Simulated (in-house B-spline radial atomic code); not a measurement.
# Fr⁷⁵⁺: excited configurations in jj coupling

How much energy does it take to promote electrons of Fr⁷⁵⁺ to other shells? Each configuration is solved by itself and compared with the reference.

Program: in-house B-spline radial atomic code version 1. Level of theory: Dirac-Hartree-Fock, average of configuration, Fermi nucleus, basis-set limit. These are calculated values, not measurements, unless marked.

### 1 Starting point

```
element       : francium (Z = 87)
charge        : +75
electrons     : 12
configuration : 1s2 2s2 2p6 3s2
Hamiltonian   : Dirac-Coulomb
nucleus       : Fermi, rms radius 5.695 fm
```

Input settings:

```ini
Z = 87
electrons = 12.0
configuration = 1s2 2s2 2p6 3s2
hamiltonian = dirac
method = hf
spin_polarised = False
nucleus = fermi
rms_radius = 5.6951
mass_number = 223
atomic_mass = 223.019734241
speed_of_light = 137.035999084
```

From the earlier run of the reference: total energy -16729.876111 hartree. Levels, eight at most:

| orbital | occupation | energy (eV) | <r> (bohr) |
| --- | --- | --- | --- |
| 1s1/2 | 2 | -109072.2 | 0.01479 |
| 2s1/2 | 2 | -25608.3 | 0.06058 |
| 2p1/2 | 2 | -24957.6 | 0.04945 |
| 2p3/2 | 4 | -21957.7 | 0.05858 |
| 3s1/2 | 2 | -10439.9 | 0.1477 |

### 2 Run with 1s2 2s2 2p-2 2p+3 3s2 7p-1

In configurations, a minus sign after the shell means j = l − 1/2 and a plus sign j = l + 1/2; the count of electrons follows.

Settings: those of step 1 with these lines changed.

```diff
@@ -2,3 +2,3 @@
 electrons = 12.0
-configuration = 1s2 2s2 2p6 3s2
+configuration = 1s2 2s2 2p-2 2p+3 3s2 7p-1
 hamiltonian = dirac
```

The program writes no log. Results of the run, from its result record (rounded, main fields):

```text
{
  "status": "converged",
  "iterations": 7,
  "energy [hartree]": {"total": -15986.542448, "kinetic": 20161.454535, "nuclear": -37009.3361861, "coulomb": 1017.78411557, "exact_exchange": -156.444912476},
  "breit [hartree]": {"gaunt": 23.55072, "retardation": -1.908629, "frequency_dependence": -0.4366303},
  "qed [hartree]": {"self_energy": 26.05033, "uehling": -6.112848, "wichmann_kroll": 0.3036915},
  "recoil [hartree]": 0.02984458,
  "total_with_corrections [hartree]": -15945.0659682,
  "orbitals [hartree, bohr; first row names the columns]": [
    ["name", "occ", "eps", "<r>"],
    ["1s1/2", 2.0, -4026.4926, 0.014782],
    ["2s1/2", 2.0, -952.93352, 0.060373],
    ["2p1/2", 2.0, -931.34283, 0.049213],
    ["2p3/2", 3.0, -820.12588, 0.058282],
    ["3s1/2", 2.0, -389.92708, 0.14661],
    ["7p1/2", 1.0, -63.433565, 0.88422]
  ],
  "sum_r [bohr^k]": {"-1": 425.4888, "1": 1.60101, "2": 0.9531244},
  "energy_minus_base [hartree]": 743.333663,
  "energy_minus_base_with_corrections [hartree]": 741.743493
}
```

Wall time 0.15 s (1 thread, shared host).

energy_minus_base is the energy less that of the reference run.

### 3 Run with 1s2 2s1 2p6 3s2 7p+1

Settings: those of step 2 with these lines changed.

```diff
@@ -2,3 +2,3 @@
 electrons = 12.0
-configuration = 1s2 2s2 2p-2 2p+3 3s2 7p-1
+configuration = 1s2 2s1 2p6 3s2 7p+1
 hamiltonian = dirac
```

Main fields:

```text
{
  "status": "converged",
  "iterations": 7,
  "energy [hartree]": {"total": -15850.1975641, "kinetic": 19708.5770955, "nuclear": -36425.1840742, "coulomb": 1018.54351117, "exact_exchange": -152.134096504},
  "breit [hartree]": {"gaunt": 23.66694, "retardation": -2.049314, "frequency_dependence": -0.620958},
  "qed [hartree]": {"self_energy": 24.57311, "uehling": -5.724267, "wichmann_kroll": 0.2852217},
  "recoil [hartree]": 0.02808834,
  "total_with_corrections [hartree]": -15810.0387433,
  "orbitals [hartree, bohr; first row names the columns]": [
    ["name", "occ", "eps", "<r>"],
    ["1s1/2", 2.0, -4026.5073, 0.014788],
    ["2s1/2", 1.0, -954.27928, 0.060512],
    ["2p1/2", 2.0, -930.24094, 0.049219],
    ["2p3/2", 4.0, -818.83735, 0.058309],
    ["3s1/2", 2.0, -389.70257, 0.14657],
    ["7p3/2", 1.0, -61.257802, 0.9162]
  ],
  "sum_r [bohr^k]": {"-1": 418.768, "1": 1.631102, "2": 1.017084},
  "energy_minus_base [hartree]": 879.678547,
  "energy_minus_base_with_corrections [hartree]": 876.770718
}
```

Run time: 0.16 s. Hardware: 1 thread, shared host.

### 4 1s2 2s2 2p6 3s1 3p-1

Settings: those of step 3 with these lines changed.

```diff
@@ -2,3 +2,3 @@
 electrons = 12.0
-configuration = 1s2 2s1 2p6 3s2 7p+1
+configuration = 1s2 2s2 2p6 3s1 3p-1
 hamiltonian = dirac
```

Main fields:

```text
{
  "status": "converged",
  "iterations": 7,
  "energy [hartree]": {"total": -16722.6295761, "kinetic": 20908.7257369, "nuclear": -38639.3643052, "coulomb": 1180.84364018, "exact_exchange": -172.834647971},
  "breit [hartree]": {"gaunt": 25.70726, "retardation": -2.223141, "frequency_dependence": -0.5893724},
  "qed [hartree]": {"self_energy": 25.81128, "uehling": -6.01259, "wichmann_kroll": 0.2992156},
  "recoil [hartree]": 0.02957876,
  "total_with_corrections [hartree]": -16679.6073479,
  "orbitals [hartree, bohr; first row names the columns]": [
    ["name", "occ", "eps", "<r>"],
    ["1s1/2", 2.0, -4007.2182, 0.01479],
    ["2s1/2", 2.0, -940.29589, 0.060648],
    ["2p1/2", 2.0, -916.91667, 0.049447],
    ["2p3/2", 4.0, -806.31226, 0.058602],
    ["3s1/2", 1.0, -384.09484, 0.14761],
    ["3p1/2", 1.0, -376.41522, 0.13766]
  ],
  "sum_r [bohr^k]": {"-1": 444.223, "1": 0.7694423, "2": 0.07936278},
  "energy_minus_base [hartree]": 7.2465348,
  "energy_minus_base_with_corrections [hartree]": 7.20211353
}
```

Run time: 0.14 s. Hardware: 1 thread, shared host.

### 5 1s2 2s1 2p6 3s2 7f+1

Settings: those of step 4 with these lines changed.

```diff
@@ -2,3 +2,3 @@
 electrons = 12.0
-configuration = 1s2 2s2 2p6 3s1 3p-1
+configuration = 1s2 2s1 2p6 3s2 7f+1
 hamiltonian = dirac
```

Main fields:

```text
{
  "status": "converged",
  "iterations": 7,
  "energy [hartree]": {"total": -15848.4527103, "kinetic": 19705.1830187, "nuclear": -36420.4833984, "coulomb": 1018.91750629, "exact_exchange": -152.069836829},
  "breit [hartree]": {"gaunt": 23.63492, "retardation": -2.042311, "frequency_dependence": -0.6178472},
  "qed [hartree]": {"self_energy": 24.56839, "uehling": -5.72428, "wichmann_kroll": 0.2852191},
  "recoil [hartree]": 0.02811986,
  "total_with_corrections [hartree]": -15808.3204965,
  "orbitals [hartree, bohr; first row names the columns]": [
    ["name", "occ", "eps", "<r>"],
    ["1s1/2", 2.0, -4026.5396, 0.014788],
    ["2s1/2", 1.0, -954.22675, 0.06051],
    ["2p1/2", 2.0, -930.20886, 0.049217],
    ["2p3/2", 4.0, -818.78385, 0.058307],
    ["3s1/2", 2.0, -389.61654, 0.14657],
    ["7f7/2", 1.0, -59.512934, 0.8775]
  ],
  "sum_r [bohr^k]": {"-1": 418.714, "1": 1.59239, "2": 0.9475379},
  "energy_minus_base [hartree]": 881.423401,
  "energy_minus_base_with_corrections [hartree]": 878.488965
}
```

It took 0.19 s on 1 thread, shared host.

### 6 Run with 1s2 2s1 2p6 3s2 7s1

Settings: those of step 5 with these lines changed.

```diff
@@ -2,3 +2,3 @@
 electrons = 12.0
-configuration = 1s2 2s1 2p6 3s2 7f+1
+configuration = 1s2 2s1 2p6 3s2 7s1
 hamiltonian = dirac
```

Main fields:

```text
{
  "status": "converged",
  "iterations": 12,
  "energy [hartree]": {"total": -15852.9453308, "kinetic": 19717.1831397, "nuclear": -36436.7258348, "coulomb": 1018.75898016, "exact_exchange": -152.161615876},
  "breit [hartree]": {"gaunt": 23.66209, "retardation": -2.045924, "frequency_dependence": -0.6175018},
  "qed [hartree]": {"self_energy": 24.59964, "uehling": -5.731526, "wichmann_kroll": 0.2855616},
  "recoil [hartree]": 0.0281279,
  "total_with_corrections [hartree]": -15812.764864,
  "orbitals [hartree, bohr; first row names the columns]": [
    ["name", "occ", "eps", "<r>"],
    ["1s1/2", 2.0, -4026.4878, 0.014788],
    ["2s1/2", 1.0, -953.46923, 0.061101],
    ["2p1/2", 2.0, -930.22837, 0.049219],
    ["2p3/2", 4.0, -818.8149, 0.058309],
    ["3s1/2", 2.0, -389.68666, 0.14656],
    ["7s1/2", 1.0, -64.813506, 0.88875]
  ],
  "sum_r [bohr^k]": {"-1": 418.9008, "1": 1.60423, "2": 0.9605461},
  "energy_minus_base [hartree]": 876.93078,
  "energy_minus_base_with_corrections [hartree]": 874.044597
}
```

Wall time 0.24 s (1 thread, shared host).

### 7 The excitation energies

| net move | configuration | energy above the reference (eV) | with Breit, QED, recoil (eV) | largest <r> (bohr) |
| --- | --- | --- | --- | --- |
| 3s → 3p1/2 | 1s2 2s2 2p6 3s1 3p-1 | 197.19 | 195.98 | 0.148 |
| 2p3/2 → 7p1/2 | 1s2 2s2 2p-2 2p+3 3s2 7p-1 | 20227.1 | 20183.9 | 0.884 |
| 2s → 7s | 1s2 2s1 2p6 3s2 7s1 | 23862.5 | 23784.0 | 0.889 |
| 2s → 7p3/2 | 1s2 2s1 2p6 3s2 7p+1 | 23937.3 | 23858.1 | 0.916 |
| 2s → 7f7/2 | 1s2 2s1 2p6 3s2 7f+1 | 23984.8 | 23904.9 | 0.878 |

What this shows: The energies run from 197.19 eV (3s → 3p1/2) to 23984.8 eV (2s → 7f7/2). 4 of them lie more than 2 % above the ionisation threshold that Koopmans' theorem gives (10439.9 eV), where such states can decay by emitting an electron. Two partly filled shells share a symmetry and can mix in the average, which may lower the energy, for: 2s → 7s. These are averages over configurations, without correlation, not spectroscopic levels.
